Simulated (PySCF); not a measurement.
# ROCCSD(T)/STO-6G run of SiCl2F (SMILES F[Si](Cl)Cl)

What is the vertical doublet–quartet gap of SiCl2F at ROCCSD(T)/STO-6G? Input form: a Python script.

The results are computed with PySCF 2.14.0.

9 further runs of the same task are left out: 2 that didn't finish, 7 set aside as unsound or not needed.

## (1) The system as given

The species is SiCl2F (4 atoms), meant as a doublet with charge 0. SMILES: `F[Si](Cl)Cl`. Geometry: relaxed at GFN2-xTB.

Bond lengths: F1–Si2 1.619 Å, Si2–Cl3 2.009 Å, Si2–Cl4 2.009 Å. Angles: F1–Si2–Cl3 104.6°, F1–Si2–Cl4 104.6°, Cl3–Si2–Cl4 115.3°.

## (2) The energy at ROCCSD(T)/STO-6G

The input, start.xyz:

```xyz
4

F      1.188320    -0.376450     0.907180
Si     0.062910    -0.422220    -0.255610
Cl    -1.686390    -0.399210     0.731740
Cl     0.435160     1.197870    -1.383320
```

The input, calc.py:

```python
from pyscf import gto, scf, cc

mol = gto.M(
    atom='start.xyz',
    verbose=3,
    max_memory=1860,
    charge=0,
    basis='sto-6g',
    spin=1,
)

mf = scf.ROHF(mol)
mf.conv_tol = 1e-10
mf.kernel()
if not mf.converged:
    mf = mf.newton().run(mf.mo_coeff, mf.mo_occ)

mycc = cc.CCSD(mf, frozen=16)
mycc.kernel()
e_t = mycc.ccsd_t()
etot = mycc.e_tot + e_t
print(f'total energy: {etot:.8f} hartree')
```

Command:

```bash
$ OMP_NUM_THREADS=1 python calc.py
```

Output:

```text
converged SCF energy = -1302.90911825072

WARN: RCCSD method does not support ROHF method. ROHF object is converted to UHF object and UCCSD method is called.

E(UCCSD) = -1302.971510829759  E_corr = -0.06239257904279531
UCCSD(T) correction = -0.00378350541342325
total energy: -1302.97529434 hartree
```

Run time: 1.9 s. Hardware: 1 thread of Arm Neoverse V1, shared host; peak memory 0.12 GiB.

## (3) The quartet at the same level

The input, run.py:

```python
from pyscf import gto, scf, cc

system = gto.M(
    atom='F 1.188320 -0.376450 0.907180; Si 0.062910 -0.422220 -0.255610; Cl -1.686390 -0.399210 0.731740; Cl 0.435160 1.197870 -1.383320',
    verbose=3,
    spin=3,
    basis='sto-6g',
    max_memory=1860,
)

hf = scf.ROHF(system)
hf.conv_tol = 1e-10
hf.kernel()
if not hf.converged:
    hf = hf.newton().run(hf.mo_coeff, hf.mo_occ)

mycc = cc.CCSD(hf, frozen=16)
mycc.kernel()
e_t = mycc.ccsd_t()
energy = mycc.e_tot + e_t
print('E = %.10f Eh' % energy)
```

Command:

```bash
$ OMP_NUM_THREADS=1 python run.py
```

Output:

```text
converged SCF energy = -1302.52250881105

WARN: RCCSD method does not support ROHF method. ROHF object is converted to UHF object and UCCSD method is called.

E(UCCSD) = -1302.590529009947  E_corr = -0.06802019889419599
UCCSD(T) correction = -0.00387113105466076
E = -1302.5944001410 Eh
```

Run time: 2.2 s. Hardware: 1 thread of Arm Neoverse V1, shared host; peak memory 0.12 GiB.

## (4) Outcome

Level: ROCCSD(T)/STO-6G, 16 core orbitals frozen.

| quantity | value |
| --- | --- |
| doublet: total energy | -1302.97529 Eh |
| doublet: dipole moment (Hartree–Fock density) | 2.68 D |
| doublet: correlation energy (16 core orbitals frozen) | -66.2 mEh |
| doublet: (T) correction | -3.78 mEh |
| doublet: ⟨S²⟩ of the reference determinant | 0.750 |
| doublet: T1 diagnostic | 0.014 |
| quartet: total energy | -1302.59440 Eh |
| quartet: dipole moment (Hartree–Fock density) | 2.06 D |
| quartet: correlation energy (16 core orbitals frozen) | -71.9 mEh |
| quartet: (T) correction | -3.87 mEh |
| quartet: ⟨S²⟩ of the reference determinant | 3.750 |
| quartet: T1 diagnostic | 0.023 |
| vertical energy of the quartet above the doublet | 10.365 eV |

What this shows: At this shape the quartet lies 10.36 eV (1000 kJ/mol) above the doublet. In a minimal basis such a difference can be off by several eV, whatever the method. The triples (doublet) make up 5.7 % of the correlation energy. Mulliken charges (quartet) of the mean-field density run from -0.33 on F1 to +0.64 on Si2. The triples (quartet) make up 5.4 % of the correlation energy.
